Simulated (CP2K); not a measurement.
Settings test, CP2K on CsCl

Simulated with CP2K 2026.2. This is a test of settings. The cell was built from a prototype and was relaxed with r2SCAN in plane waves (unnamed code). Not every such cell is a known phase. All runs are without spin polarisation.

The symmetry is Fm-3m (No. 225, cubic); a = 7.005 Å in the conventional setting, 42.96 Å³ an atom. Around Cs lie 6 Cl at 3.50 Å; around Cl lie 6 Cs at 3.50 Å.

The base run uses PBE in the DZVP-MOLOPT-SR basis.

```
&GLOBAL
 PROJECT run
 RUN_TYPE ENERGY_FORCE
 PRINT_LEVEL LOW
&END GLOBAL
&FORCE_EVAL
 METHOD QS
 STRESS_TENSOR ANALYTICAL
 &DFT
  BASIS_SET_FILE_NAME BASIS_MOLOPT
  POTENTIAL_FILE_NAME GTH_POTENTIALS
  &QS
   EXTRAPOLATION USE_GUESS
  &END QS
  &MGRID
   CUTOFF 350
   REL_CUTOFF 50
  &END MGRID
  &XC
   &XC_FUNCTIONAL PBE
   &END XC_FUNCTIONAL
  &END XC
  &KPOINTS
   SCHEME MONKHORST-PACK 5 5 5
   SYMMETRY F
   FULL_GRID F
  &END KPOINTS
  &SCF
   ADDED_MOS 8
   EPS_SCF 1e-6
   MAX_SCF 80
   &DIAGONALIZATION
   &END DIAGONALIZATION
   &MIXING
    METHOD BROYDEN_MIXING
    ALPHA 0.3
   &END MIXING
   &SMEAR
    METHOD FERMI_DIRAC
    ELECTRONIC_TEMPERATURE [K] 232
   &END SMEAR
   &PRINT
    &ITERATION_INFO
    &END ITERATION_INFO
   &END PRINT
  &END SCF
  &PRINT
   &BAND_STRUCTURE
    FILE_NAME bands.bs
    ADDED_MOS 6
    &KPOINT_SET
     UNITS B_VECTOR
     SPECIAL_POINT 0.00000000 0.00000000 0.00000000
     NPOINTS 0
    &END KPOINT_SET
    &KPOINT_SET
     UNITS B_VECTOR
     SPECIAL_POINT 0.50000000 0.00000000 0.50000000
     NPOINTS 0
    &END KPOINT_SET
    &KPOINT_SET
     UNITS B_VECTOR
     SPECIAL_POINT 0.62500000 0.25000000 0.62500000
     NPOINTS 0
    &END KPOINT_SET
    &KPOINT_SET
     UNITS B_VECTOR
     SPECIAL_POINT 0.37500000 0.37500000 0.75000000
     NPOINTS 0
    &END KPOINT_SET
    &KPOINT_SET
     UNITS B_VECTOR
     SPECIAL_POINT 0.50000000 0.50000000 0.50000000
     NPOINTS 0
    &END KPOINT_SET
    &KPOINT_SET
     UNITS B_VECTOR
     SPECIAL_POINT 0.50000000 0.25000000 0.75000000
     NPOINTS 0
    &END KPOINT_SET
    &KPOINT_SET
     UNITS B_VECTOR
     SPECIAL_POINT 0.00000000 0.50000000 0.50000000
     NPOINTS 0
    &END KPOINT_SET
   &END BAND_STRUCTURE
  &END PRINT
 &END DFT
 &SUBSYS
  &CELL
   A 4.95298567 0.00000000 0.00000000
   B 2.47649284 4.28941142 0.00000000
   C 2.47649284 1.42980381 4.04409587
  &END CELL
  &COORD
   SCALED
   Cs 0.00000000 -0.00000000 -0.00000000
   Cl 0.50000000 0.50000000 0.50000000
  &END COORD
  &KIND Cs
   BASIS_SET DZVP-MOLOPT-SR-GTH
   POTENTIAL GTH-PBE
  &END KIND
  &KIND Cl
   BASIS_SET DZVP-MOLOPT-SR-GTH
   POTENTIAL GTH-PBE
  &END KIND
 &END SUBSYS
 &PRINT
  &STRESS_TENSOR
  &END STRESS_TENSOR
  &FORCES
  &END FORCES
 &END PRINT
&END FORCE_EVAL
```

Command: `cp2k.psmp -i run.inp`. It took 20 s on 2 threads of Arm Neoverse N1, with other jobs on the host, peak memory 0.29 GiB.

It converged with a gap of 4.89 eV and a pressure of 0.53 GPa (positive in compression). 

Each further run moved one setting: XC_FUNCTIONAL (functional, with the PBE potentials kept); CUTOFF (density grid cutoff in Ry); EPS_SCF (SCF threshold); KPOINTS (Monkhorst-Pack mesh); ALPHA (mixing weight). Changes are from the base run, which isn't itself converged in every setting; energies of another Hamiltonian, functional, basis or charge aren't compared, and those at a high electronic temperature are mostly its entropy term. CP2K's gap is over the listed points.

| setting | how it ended | gap change (eV) | energy change (meV/atom) | pressure change (GPa) | time (s) |
| --- | --- | --- | --- | --- | --- |
| XC_FUNCTIONAL = BLYP | converged | 0.01 | – | 0.76 | 19 |
| CUTOFF = 200 | converged | 0.00 | 0.0 | 0.00 | 16 |
| EPS_SCF = 1e-9 | converged | 0.00 | 0.0 | 0.00 | 26 |
| KPOINTS = 3x3x3 | converged | 0.00 | 1.6 | 0.02 | 16 |
| ALPHA = 0.05 | converged | 0.00 | 0.0 | 0.00 | 23 |
| EPS_SCF = 1e-2 (poor on purpose) | converged | -0.02 | 0.0 | 0.00 | 9.3 |

CUTOFF = 200 changes nothing that matters here. EPS_SCF = 1e-9 changes nothing that matters here. ALPHA = 0.05 changes nothing that matters here.

Spin-orbit coupling is left out.
